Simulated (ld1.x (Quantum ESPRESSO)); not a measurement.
# Pseudopotential generation for chromium: PAW, PBE

Do these settings give a usable potential? It is generated, then checked for transferability, scattering, ghosts and hardness.

The numbers are computed with ld1.x (Quantum ESPRESSO) 7.5 (PBE, scalar-relativistic, spin-unpolarised reference atom).

## 1. The design

Typed settings, in words:

```
element                 : chromium (Cr, Z = 24)
type                    : PAW
frozen core             : [Ne]
valence charge          : 14
reference configuration : 3s2 3p6 3d5 4s0.5 4p0 (charge +0.5)
partial waves           : 3s (bound): rcut 1.60, rcutus 1.70 bohr; 4s (bound): rcut 1.60, rcutus 1.70 bohr; 3p (bound): rcut 1.65, rcutus 1.75 bohr; 4p (bound, empty): rcut 1.65, rcutus 1.75 bohr; 3d (bound): rcut 1.05, rcutus 1.25 bohr; 3d channel at 1.45 Ry: rcut 1.05, rcutus 1.25 bohr
local potential         : all-electron potential smoothed inside 1.60 bohr (lloc = -2)
core correction         : Bessel-smoothed model core inside 1.30 bohr
augmentation charge     : BESSEL, radius 1.00 bohr
```

An earlier all-electron run gives the scale for the radii.

All-electron outer shells of the reference configuration (PBE, scalar-relativistic, ld1.x):

| shell | level (eV) | outermost node (bohr) | outermost maximum (bohr) |
| --- | --- | --- | --- |
| 2s | -670.33 | 0.09 | 0.24 |
| 2p | -563.89 | – | 0.20 |
| 3s | -77.28 | 0.36 | 0.78 |
| 3p | -48.75 | 0.33 | 0.80 |
| 4s | -6.86 | 1.12 | 2.68 |
| 3d | -6.21 | – | 0.84 |
| 4p | -3.36 | 1.24 | 3.52 |

## 2. The generation run

Contents of Cr.in:

```
 &input
   title='Cr', zed=24., rel=1, dft='PBE', iswitch=3,
   config='[Ar] 3d5 4s0.5 4p0',
   nld=3, rlderiv=1.90, eminld=-8.0, emaxld=5.0, deld=0.04
 /
 &inputp
   pseudotype=3, lpaw=.true., tm=.true., lloc=-2, rcloc=1.60,
   nlcc=.true., new_core_ps=.true., rcore=1.30,
   which_augfun='BESSEL', rmatch_augfun=1.00,
   file_pseudopw='Cr.UPF', file_wfcaegen='ae.wfc', file_wfcncgen='nc.wfc', file_beta='beta', file_chi='chi', file_wfcusgen='us.wfc'
 /
6
3S  1  0   2.00   0.00  1.60  1.70  0.0
4S  2  0   0.50   0.00  1.60  1.70  0.0
3P  2  1   6.00   0.00  1.65  1.75  0.0
4P  3  1   0.00   0.00  1.65  1.75  0.0
3D  3  2   5.00   0.00  1.05  1.25  0.0
3D  3  2   0.00   1.45  1.05  1.25  0.0
 &test
   configts(1)='3s2 3p6 3d5 4s0.5 4p0'
 /
```

On the command line:

```console
$ ld1.x < Cr.in > Cr.out
```

Output in Cr.out (without the banner and most projector matrices):

```text
     Program LD1 v.7.5
     --------------------------- All-electron run ----------------------------

     Cr
     scalar relativistic calculation

     atomic number is 24.00
     dft =PBE   lsd =0 sic =0 latt =0  beta=0.20 tr2=1.0E-14
     Exchange-correlation= PBE
                           (   1   4   3   4   0   0   0)
     mesh =1183 r(mesh) =  99.18097 a.u. xmin = -7.00 dx = 0.01250
     1 Ry =  13.60569312 eV, c = 137.03599908

     n l     nl                  e(Ry)          e(Ha)          e(eV)
     1 0     1S 1( 2.00)      -432.4861      -216.2431     -5884.2736
     2 0     2S 1( 2.00)       -49.2685       -24.6342      -670.3316
     2 1     2P 1( 6.00)       -41.4455       -20.7228      -563.8950
     3 0     3S 1( 2.00)        -5.6799        -2.8400       -77.2791
     3 1     3P 1( 6.00)        -3.5832        -1.7916       -48.7518
     3 2     3D 1( 5.00)        -0.4561        -0.2280        -6.2053
     4 0     4S 1( 0.50)        -0.5044        -0.2522        -6.8632
     4 1     4P 1( 0.00)        -0.2469        -0.1234        -3.3588

     final scf error:  6.8E-16 reached in  36 iterations

     Etot =   -2100.859459 Ry,   -1050.429729 Ha,  -28583.649091 eV

     Ekin =    2122.134540 Ry,    1061.067270 Ha,   28873.111315 eV
     Encl =   -5007.956735 Ry,   -2503.978368 Ha,  -68136.722510 eV
     Eh   =     882.068440 Ry,     441.034220 Ha,   12001.152511 eV
     Exc  =     -97.105704 Ry,     -48.552852 Ha,   -1321.190407 eV

     normalization and overlap integrals

     s(1S/1S) =  1.000000  <r> =   0.0636  <r2> =    0.0054  r(max) =   0.0417
     s(2S/2S) =  1.000000  <r> =   0.2931  <r2> =    0.1015  r(max) =   0.2428
     s(2P/2P) =  1.000000  <r> =   0.2598  <r2> =    0.0831  r(max) =   0.1988
     s(3S/3S) =  1.000000  <r> =   0.9026  <r2> =    0.9416  r(max) =   0.7764
     s(3P/3P) =  1.000000  <r> =   0.9671  <r2> =    1.1061  r(max) =   0.7961
     s(3D/3D) =  1.000000  <r> =   1.4631  <r2> =    2.9948  r(max) =   0.8369
     s(4S/4S) =  1.000000  <r> =   3.2367  <r2> =   12.0994  r(max) =   2.6763
     s(4P/4P) =  1.000000  <r> =   4.4007  <r2> =   22.6075  r(max) =   3.5235

     ------------------------ End of All-electron run ------------------------

     --------------------- Generating PAW atomic setup --------------------

      Generating local potential from pseudized AE potential:
      Matching radius rcloc =   1.6000
      Enforcing V''(0)=0 (lloc=-2)

      Local pseudo, rcloc= 1.603 Estimated cut-off energy=    12.46 Ry

      Computing core charge for nlcc:

       r > 1.31 : true rho core
      Core charge pseudized with two Bessel functions
      Integrated core pseudo-charge :   0.01
      Wfc-us  3S rcutus= 1.685  Estimated cut-off energy=    19.56 Ry
      Wfc-us  4S rcutus= 1.685  Estimated cut-off energy=    40.43 Ry
      Wfc-us  3P rcutus= 1.772  Estimated cut-off energy=    27.23 Ry
      Wfc-us  4P rcutus= 1.772  Estimated cut-off energy=    51.64 Ry
      Wfc-us  3D rcutus= 1.249  Estimated cut-off energy=    72.66 Ry
      Wfc-us  3D rcutus= 1.249  Estimated cut-off energy=    84.05 Ry

     Required augmentation: BESSEL   radius:    1.000000
     Suggested rho cutoff for augmentation:  97.43 Ry

     Estimated PAW energy = -247.331149 Ryd

     The PAW screened D coefficients
    -2.77723     0.12090     0.00000     0.00000     0.00000     0.00000
     0.12090    -0.35686     0.00000     0.00000     0.00000     0.00000
     0.00000     0.00000    -3.45477    -0.59879     0.00000     0.00000
     0.00000     0.00000    -0.59879    -0.77916     0.00000     0.00000
     0.00000     0.00000     0.00000     0.00000    -2.73034    -1.93911
     0.00000     0.00000     0.00000     0.00000    -1.93911    -1.36395

     The PAW descreened D coefficients (US)
    -1.20152    -1.52545     0.00000     0.00000     0.00000     0.00000
    -1.52545    -1.66450     0.00000     0.00000     0.00000     0.00000
     0.00000     0.00000     1.31829    -1.44350     0.00000     0.00000
     0.00000     0.00000    -1.44350    -1.67973     0.00000     0.00000
     0.00000     0.00000     0.00000     0.00000    -1.31451    -0.74637
     0.00000     0.00000     0.00000     0.00000    -0.74637    -0.36185

     ------------------- End of pseudopotential generation -------------------

     [... the all-electron block is printed once more ...]


     Computing logarithmic derivative in   1.89784
     Computing logarithmic derivative in   1.89784
     Computing the partial wave expansion
     R is outside the sphere for l=    0 j= 0.00
     R is outside the sphere for l=    0 j= 0.00
     R is outside the sphere for l=    1 j= 0.00
     R is outside the sphere for l=    1 j= 0.00
     R is outside the sphere for l=    2 j= 0.00
     R is outside the sphere for l=    2 j= 0.00

     ---------------------- Testing the pseudopotential ----------------------

     Cr
     scalar relativistic calculation

     atomic number is 24.00   valence charge is 14.00
     dft = SLA  PW   PBX  PBC   lsd =0 sic =0 latt =0  beta=0.20 tr2=1.0E-14
     mesh =1183 r(mesh) =  99.18097 xmin = -7.00 dx = 0.01250

     n l     nl             e AE (Ry)        e PS (Ry)    De AE-PS (Ry)
     1 0     3S   1( 2.00)       -5.67991       -5.67990       -0.00001
     2 1     3P   1( 6.00)       -3.58319       -3.58318       -0.00001
     3 2     3D   1( 5.00)       -0.45608       -0.45608       -0.00000
     2 0     4S   1( 0.50)       -0.50443       -0.50443       -0.00000
     3 1     4P   1( 0.00)       -0.24687       -0.24687       -0.00000

     eps = 2.8E-16  iter =  6

     Etot =   -2100.859459 Ry,   -1050.429729 Ha,  -28583.649091 eV
     Etotps =  -247.331144 Ry,    -123.665572 Ha,   -3365.111649 eV

     Ekin =     199.194299 Ry,      99.597149 Ha,    2710.176504 eV
     Encl =    -493.307555 Ry,    -246.653777 Ha,   -6711.791208 eV
     Ehrt =     143.887836 Ry,      71.943918 Ha,    1957.693740 eV
     Ecxc =     -97.105724 Ry,     -48.552862 Ha,   -1321.190684 eV
     (Ecc =      -0.002825 Ry,      -0.001412 Ha,      -0.038432 eV)

     ---------------------- End of pseudopotential test ----------------------
```

Wall time 2.1 s (1 thread of Neoverse-N1, shared host). This counts the later configuration tests of the new file too.

All-electron and pseudo partial waves u(r) = r·R(r), from the program's wave files:

```
r (bohr)   3d AE   3d PS
   0.088  0.0336  0.0031
   0.175  0.1508  0.0233
   0.262  0.3063  0.0729
   0.350  0.4594  0.1575
   0.438  0.5870  0.2718
   0.525  0.6824  0.4014
   0.612  0.7484  0.5307
   0.700  0.7883  0.6440
   0.788  0.8064  0.7271
   0.875  0.8081  0.7743
   0.962  0.7983  0.7892
   1.050  0.7802  0.7800
   1.138  0.7568  0.7573
   1.225  0.7304  0.7304
   1.312  0.7023  0.7023
   1.400  0.6730  0.6730
   1.487  0.6439  0.6439
   1.575  0.6149  0.6149
   1.662  0.5869  0.5869
   1.750  0.5595  0.5595
   1.838  0.5332  0.5332
   1.925  0.5082  0.5082
   2.012  0.4843  0.4843
   2.100  0.4612  0.4612
   2.188  0.4392  0.4392
   2.275  0.4184  0.4184
```

## 3. Testing the new file in other configurations

Contents of Cr.test.in:

```
 &input
   title='Cr', zed=24., rel=1, dft='PBE', iswitch=2,
   config='[Ar] 3d5 4s0.5 4p0'
 /
 &test
   file_pseudo='Cr.UPF', nconf=8,
   configts(1)='3s2 3p6 3d5 4s0.5 4p0',
   configts(2)='3s2 3p6 3d5 4s1 4p0',
   configts(3)='3s2 3p6 3d5 4s0 4p0',
   configts(4)='3s2 3p6 3d4 4s0 4p0',
   configts(5)='3s2 3p6 3d4 4s1 4p0',
   configts(6)='3s1 3p6 3d5 4s1 4p0',
   configts(7)='3s2 3p5 3d5 4s1 4p0',
   configts(8)='3s2 3p6 3d4 4s2 4p0'
 /
```

On the command line:

```console
$ ld1.x < Cr.test.in > Cr.test.out
```

Cr.test.out, the pseudopotential blocks:

```text
     ---------------------- Testing the pseudopotential ----------------------

     Cr
     scalar relativistic calculation

     atomic number is 24.00   valence charge is 14.00
     dft =SLA  PW   PBX  PBC   lsd =0 sic =0 latt =0  beta=0.20 tr2=1.0E-14
     mesh =1183 r(mesh) =  99.18097 xmin = -7.00 dx = 0.01250

     n l     nl             e AE (Ry)        e PS (Ry)    De AE-PS (Ry)
     1 0     3S   1( 2.00)       -5.67991       -5.67990       -0.00001
     2 1     3P   1( 6.00)       -3.58319       -3.58318       -0.00001
     3 2     3D   1( 5.00)       -0.45608       -0.45608       -0.00000
     2 0     4S   1( 0.50)       -0.50443       -0.50443       -0.00000
     3 1     4P   1( 0.00)       -0.24687       -0.24687       -0.00000

     eps = 2.8E-16  iter =  6

     Etot =   -2100.859459 Ry,   -1050.429729 Ha,  -28583.649091 eV
     Etotps =  -247.331144 Ry,    -123.665572 Ha,   -3365.111649 eV

     Ekin =     199.194299 Ry,      99.597149 Ha,    2710.176504 eV
     Encl =    -493.307555 Ry,    -246.653777 Ha,   -6711.791208 eV
     Ehrt =     143.887836 Ry,      71.943918 Ha,    1957.693740 eV
     Ecxc =     -97.105724 Ry,     -48.552862 Ha,   -1321.190684 eV
     (Ecc =      -0.002825 Ry,      -0.001412 Ha,      -0.038432 eV)

     ---------------------- End of pseudopotential test ----------------------

     ---------------------- Testing the pseudopotential ----------------------

     Cr
     [...]
     n l     nl             e AE (Ry)        e PS (Ry)    De AE-PS (Ry)
     1 0     3S   1( 2.00)       -5.43824       -5.43820       -0.00004
     2 1     3P   1( 6.00)       -3.33999       -3.33993       -0.00006
     3 2     3D   1( 5.00)       -0.21409       -0.21410        0.00001
     2 0     4S   1( 1.00)       -0.29450       -0.29451        0.00001
     3 1     4P   1( 0.00)       -0.07265       -0.07267        0.00002

     eps = 6.7E-15  iter = 12

     Etot =   -2101.058399 Ry,   -1050.529200 Ha,  -28586.355814 eV
     Etotps =  -247.530112 Ry,    -123.765056 Ha,   -3367.818744 eV
     dEtot_ae =      -0.198940 Ry
     dEtot_ps =      -0.198968 Ry,   Delta E=       0.000027 Ry

     [...]
     ---------------------- End of pseudopotential test ----------------------

     ---------------------- Testing the pseudopotential ----------------------

     Cr
     [...]
     n l     nl             e AE (Ry)        e PS (Ry)    De AE-PS (Ry)
     1 0     3S   1( 2.00)       -5.95220       -5.95224        0.00004
     2 1     3P   1( 6.00)       -3.85684       -3.85690        0.00006
     3 2     3D   1( 5.00)       -0.72577       -0.72577       -0.00000
     2 0     4S   1( 0.00)       -0.73147       -0.73147        0.00000
     3 1     4P   1( 0.00)       -0.44104       -0.44102       -0.00002

     eps = 9.5E-15  iter = 11

     Etot =   -2100.551196 Ry,   -1050.275598 Ha,  -28579.454958 eV
     Etotps =  -247.022848 Ry,    -123.511424 Ha,   -3360.917060 eV
     dEtot_ae =       0.308263 Ry
     dEtot_ps =       0.308297 Ry,   Delta E=      -0.000033 Ry

     [...]
     ---------------------- End of pseudopotential test ----------------------

     ---------------------- Testing the pseudopotential ----------------------

     Cr
     [...]
     n l     nl             e AE (Ry)        e PS (Ry)    De AE-PS (Ry)
     1 0     3S   1( 2.00)       -6.99316       -6.99296       -0.00021
     2 1     3P   1( 6.00)       -4.88474       -4.88449       -0.00026
     3 2     3D   1( 4.00)       -1.67988       -1.67983       -0.00005
     2 0     4S   1( 0.00)       -1.37009       -1.37024        0.00015
     3 1     4P   1( 0.00)       -0.98872       -0.98895        0.00023

     eps = 9.6E-16  iter = 12

     Etot =   -2099.371357 Ry,   -1049.685678 Ha,  -28563.402430 eV
     Etotps =  -245.843038 Ry,    -122.921519 Ha,   -3344.864932 eV
     dEtot_ae =       1.488102 Ry
     dEtot_ps =       1.488106 Ry,   Delta E=      -0.000004 Ry

     [...]
     ---------------------- End of pseudopotential test ----------------------

     ---------------------- Testing the pseudopotential ----------------------

     Cr
     [...]
     n l     nl             e AE (Ry)        e PS (Ry)    De AE-PS (Ry)
     1 0     3S   1( 2.00)       -6.31195       -6.31118       -0.00077
     2 1     3P   1( 6.00)       -4.20377       -4.20287       -0.00091
     3 2     3D   1( 4.00)       -1.01463       -1.01430       -0.00033
     2 0     4S   1( 1.00)       -0.83821       -0.83824        0.00004
     3 1     4P   1( 0.00)       -0.51648       -0.51670        0.00022

     eps = 9.8E-15  iter = 12

     Etot =   -2100.471365 Ry,   -1050.235683 Ha,  -28578.368807 eV
     Etotps =  -246.943216 Ry,    -123.471608 Ha,   -3359.833613 eV
     dEtot_ae =       0.388094 Ry
     dEtot_ps =       0.387928 Ry,   Delta E=       0.000165 Ry

     [...]
     ---------------------- End of pseudopotential test ----------------------
```

3 tests gave no usable energy difference (3s1 3p6 3d5 4s1 4p0; 3s2 3p5 3d5 4s1 4p0; 3s2 3p6 3d4 4s2 4p0); the test run stopped with "negative rho".

The tests as a table, with energies relative to 3s2 3p6 3d5 4s0.5 4p0.

| valence configuration | charge | ΔE all-electron (eV) | error AE − PS (meV) |
| --- | --- | --- | --- |
| 3s2 3p6 3d5 4s1 4p0 | 0 | -2.707 | +0.4 |
| 3s2 3p6 3d5 4s0 4p0 | +1 | 4.194 | -0.4 |
| 3s2 3p6 3d4 4s0 4p0 | +2 | 20.247 | -0.1 |
| 3s2 3p6 3d4 4s1 4p0 | +1 | 5.280 | +2.2 |

## 4. Logarithmic derivatives

Taken from the files of the generation run. The phase is arctan(r·u′/u) with u = r·R, unwrapped, with energies in Ry. A pole is an energy at which the radial function vanishes at the test radius. The pseudo phase is shifted by a multiple of π to meet the all-electron one at the reference energy. Levels narrower than the energy grid can be missing from the poles. The last column is the largest difference on the grid between −1 and +1 Ry.

| channel | radius (bohr) | reference (Ry) | poles AE | poles PS | window around the reference with phases within 0.05 rad (Ry) | largest difference near zero (rad) |
| --- | --- | --- | --- | --- | --- | --- |
| s | 1.90 | -0.50 | -5.47 | -5.47 | the whole range | 0.003 |
| p | 1.90 | -0.25 | -3.24 | -3.24 | the whole range | 0.001 |
| d | 1.90 | -0.46 | 0.32 | 0.32 | the whole range | 0.000 |

Phases (rad) along the scan:

```
E (Ry)    s AE    s PS    p AE    p PS
 -8.00   1.337   1.337   1.360   1.360
 -7.52   1.319   1.318   1.351   1.350
 -7.04   1.289   1.289   1.339   1.339
 -6.56   1.229   1.229   1.325   1.325
 -6.08   0.963   0.962   1.306   1.306
 -5.60  -1.457  -1.457   1.281   1.281
 -5.12  -1.689  -1.689   1.242   1.241
 -4.64  -1.751  -1.751   1.165   1.165
 -4.16  -1.787  -1.788   0.915   0.914
 -3.68  -1.817  -1.817  -0.998  -0.998
 -3.20  -1.847  -1.847  -1.589  -1.589
 -2.72  -1.879  -1.879  -1.708  -1.708
 -2.24  -1.916  -1.916  -1.769  -1.769
 -1.76  -1.962  -1.962  -1.814  -1.814
 -1.28  -2.023  -2.023  -1.857  -1.857
 -0.80  -2.108  -2.108  -1.904  -1.904
 -0.32  -2.234  -2.234  -1.961  -1.961
  0.16  -2.437  -2.437  -2.034  -2.035
  0.64  -2.775  -2.776  -2.139  -2.140
  1.12  -3.271  -3.276  -2.301  -2.302
  1.60  -3.758  -3.765  -2.570  -2.574
  2.08  -4.081  -4.088  -3.010  -3.020
  2.56  -4.274  -4.281  -3.547  -3.562
  3.04  -4.396  -4.403  -3.955  -3.970
  3.52  -4.478  -4.484  -4.200  -4.212
  4.00  -4.537  -4.544  -4.348  -4.359
  4.48  -4.581  -4.589  -4.444  -4.454
  4.96  -4.617  -4.625  -4.512  -4.520
```

## 5. Cutoff and ghost test in a Bessel basis

A separate test, outside the generator: the pseudo-atom's Hamiltonian at the reference potential is diagonalised in spherical Bessel functions j_l(qr) that vanish at 20 bohr, with q² up to the cutoff.

All-electron valence levels (Ry): 3s -5.6799, 4s -0.5044, 3p -3.5832, 4p -0.2469, 3d -0.4561. The lowest levels of each channel (Ry) by cutoff; the last column sums, over occupied levels, occupation times the distance from the level at 400 Ry. A positive value at high cutoff is not a bound level.

```
cutoff (Ry)     s #1     s #2     p #1     p #2     d #1    f #1  Σ f·Δε (mRy)
          8  -5.5265  -0.4225  -3.1984  -0.1932  -0.0624  0.0301        4625.8
         12  -5.6472  -0.4470  -3.4759  -0.2068  -0.0668  0.0301        2684.6
         18  -5.6776  -0.4709  -3.5678  -0.2157  -0.0793  0.0301        1998.2
         30  -5.6795  -0.5003  -3.5827  -0.2328  -0.1912  0.0301        1330.9
         40  -5.6799  -0.5042  -3.5829  -0.2453  -0.3733  0.0301         416.3
         50  -5.6799  -0.5043  -3.5831  -0.2464  -0.4396  0.0301          83.4
         60  -5.6799  -0.5044  -3.5832  -0.2466  -0.4532  0.0301          14.9
         70  -5.6799  -0.5044  -3.5832  -0.2468  -0.4554  0.0301           3.9
         90  -5.6799  -0.5044  -3.5832  -0.2468  -0.4556  0.0301           2.7
        110  -5.6799  -0.5045  -3.5832  -0.2469  -0.4560  0.0301           0.8
        140  -5.6799  -0.5045  -3.5832  -0.2469  -0.4561  0.0301           0.4
        400  -5.6799  -0.5045  -3.5832  -0.2469  -0.4561  0.0301           0.0
```

The sum stays within 10 mRy from 70 Ry and within 1 mRy from 110 Ry. The sum leaves out empty levels, which can need more. Ghost test: no level below the all-electron spectrum of its channel (s, p, d, f tested).

## 6. Outcome

| quantity | value |
| --- | --- |
| cutoffs for 10 and 1 mRy, occupied levels | 70 Ry and 110 Ry |
| bound ghosts | none found |
| largest test error (AE − PS) | +2.2 meV, for 3s2 3p6 3d4 4s1 4p0 (3 tests unsolved) |
| largest phase difference near zero energy, channels read | 0.003 rad |
| lowest eigenvalue of the overlap (Bessel basis) | 0.089 (p) |

**Reading.** By total energies transferability is very good where solved: the largest error is 2.2 meV on 5.3 eV, for 3s2 3p6 3d4 4s1 4p0. The test run broke off, so later configurations gave nothing; the verdict rests on few tests. By its cutoff, 70 Ry for the looser tolerance, it is of middling hardness. The slowest occupied level is 3d: taken alone it needs 70 Ry to come within 1 mRy, against 35 Ry for 4s. The Bessel-basis test finds no level below the valence levels. Near zero energy the phases of the channels with partial waves agree within 0.003 rad. All of this concerns the isolated atom, not yet a solid.
